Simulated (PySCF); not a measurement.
# Te⁻: the SCF solver's settings, part 4 of 4

PySCF 2.14.0; each run moves one setting of the base script, with the edits that it forces. Earlier steps stand in the parts before.

## 6. Smearing width 0.01 hartree

Variant 4 changes smearing width: none → 0.01 hartree; step after the SCF: casci → none.

Contents of input.py:

```python
from pyscf import gto, scf

mol = gto.M(
    atom='Te 0 0 0',
    basis='cc-pvtz-dk',
    charge=-1,
    spin=1,
    verbose=4,
)
mf = scf.ROHF(mol)
mf = mf.sfx2c1e()
mf = scf.addons.smearing_(mf, sigma=0.01, method='fermi')
mf.kernel()
mf.dip_moment()
print('orbital energies (hartree):', mf.mo_energy[..., max(0, mol.nelec[1]-3):mol.nelec[0]+3].round(4))
```

Launch:

```bash
python input.py
```

Standard output:

```text
[... 19 set-up lines left out, the same as in an earlier log ...]
******** <class 'pyscf.scf.smearing.SmearingsfX2C1eRHF'> ********
method = SmearingsfX2C1eRHF
[... 17 set-up lines left out, the same as in an earlier log ...]
WARN: Invalid number of electrons 53 for RHF method.
[... 2 set-up lines left out, the same as in an earlier log ...]
Initial guess from minao.
init E= -6790.62420817327
    sigma = 0.01  Optimized mu = -0.226203623949  entropy = 2.7033672532
    Total E(T) = -6790.7508685469  Free energy = -6790.77790221943  E0 = -6790.76438538316
cycle= 1 E= -6790.7508685469  delta_E= -0.127  |g|= 0.151  |ddm|= 0.389
    sigma = 0.01  Optimized mu = 0.0209263035508  entropy = 2.7033672532
    Total E(T) = -6790.76964366214  Free energy = -6790.79667733468  E0 = -6790.78316049841
cycle= 2 E= -6790.76964366214  delta_E= -0.0188  |g|= 0.0909  |ddm|= 1.22
    sigma = 0.01  Optimized mu = -0.0115626689235  entropy = 2.7033672532
    Total E(T) = -6790.77162823721  Free energy = -6790.79866190974  E0 = -6790.78514507348
cycle= 3 E= -6790.77162823721  delta_E= -0.00198  |g|= 0.0123  |ddm|= 0.153
    sigma = 0.01  Optimized mu = -0.0207296418072  entropy = 2.7033672532
    Total E(T) = -6790.77164581711  Free energy = -6790.79867948964  E0 = -6790.78516265338
cycle= 4 E= -6790.77164581711  delta_E= -1.76e-05  |g|= 0.000737  |ddm|= 0.0409
    sigma = 0.01  Optimized mu = -0.0212587234347  entropy = 2.7033672532
    Total E(T) = -6790.77164612589  Free energy = -6790.79867979842  E0 = -6790.78516296216
cycle= 5 E= -6790.77164612589  delta_E= -3.09e-07  |g|= 2.74e-05  |ddm|= 0.0086
    sigma = 0.01  Optimized mu = -0.0212560827981  entropy = 2.7033672532
    Total E(T) = -6790.77164612754  Free energy = -6790.79867980008  E0 = -6790.78516296381
cycle= 6 E= -6790.77164612754  delta_E= -1.65e-09  |g|= 7.26e-06  |ddm|= 0.000439
    sigma = 0.01  Optimized mu = -0.0212536523575  entropy = 2.70336725318
    Total E(T) = -6790.77164612763  Free energy = -6790.79867980016  E0 = -6790.78516296389
cycle= 7 E= -6790.77164612763  delta_E= -8.19e-11  |g|= 3.99e-07  |ddm|= 6.2e-05
    sigma = 0.01  Optimized mu = -0.0212535177973  entropy = 2.70336725294
    Total E(T) = -6790.77164612763  Free energy = -6790.79867980016  E0 = -6790.7851629639
Extra cycle  E= -6790.77164612763  delta_E= -7.28e-12  |g|= 4.4e-07  |ddm|= 6.15e-06
converged SCF energy = -6790.77164612763
Dipole moment(X, Y, Z, Debye): -0.00000,  0.00000,  0.00000
orbital energies (hartree): [-0.4949 -0.0373 -0.0373 -0.0373  0.4592  0.525   0.525 ]
```

It took 3.5 s on 1 thread, shared host.

The smearing width (0.01 hartree) was meant as a poor choice, so the numbers below may not describe Te⁻ as the base run means it. Outcome: E(SCF) = -6790.771646 Eh, 7 cycles.

Smearing with one chemical potential does not keep the typed spin. The energy is that at the smeared occupations, without the entropy term. Smearing with one chemical potential need not keep the typed spin, and ⟨S²⟩ has no meaning at fractional occupations.

## 7. Comparison

What follows sums up all 4 parts.

| run | E(SCF) (hartree) | from base (eV) | cycles | after the SCF |
| --- | --- | --- | --- | --- |
| base | -6790.898602 | 0 | 8 | CASCI correlation -0.260 eV |
| second-order solver on | -6790.898602 | 0.0000 | 3 macro | CASCI correlation -0.260 eV |
| initial guess core | -6790.898602 | 0.0000 | 8 | CASCI correlation -0.260 eV |
| DIIS space 20 | -6790.898602 | 0.0000 | 8 | CASCI correlation -0.260 eV |
| smearing width 0.01 hartree (poor choice) | -6790.771646 | not comparable | 7 | n/a |

Wall time on 1 thread, shared host, start-up included: base 3.9 s; second-order solver on 3.9 s; initial guess core 4 s; DIIS space 20 3.9 s; smearing width 0.01 hartree (poor choice) 3.5 s.

Distance from each run's final energy (log10 hartree) by cycle:

```csv
run,cycle 1,cycle 2,cycle 3,cycle 5,cycle 8,cycle 12
base,-1.8,-2.8,-4.3,-7.0,< -11,done
second-order solver on,-6.3,< -11,< -11,done,done,done
initial guess core,-1.8,-2.8,-4.3,-7.0,< -11,done
DIIS space 20,-1.8,-2.8,-4.3,-7.0,< -11,done
smearing width 0.01 hartree (poor choice),-1.7,-2.7,-4.7,-8.8,done,done
```

The SCF energy stays the same, to the digits that matter, with second-order solver on or initial guess core or DIIS space 20. PySCF falls back to minao for a guess that it doesn't know or can't read, so that run repeats the base. With initial guess core, DIIS space 20 the path hardly changes: 8 cycles against 8. The cycles with DIIS space 20 repeat those of the base digit for digit, so the setting never acted. Rows marked «poor choice» come from settings spoiled on purpose.
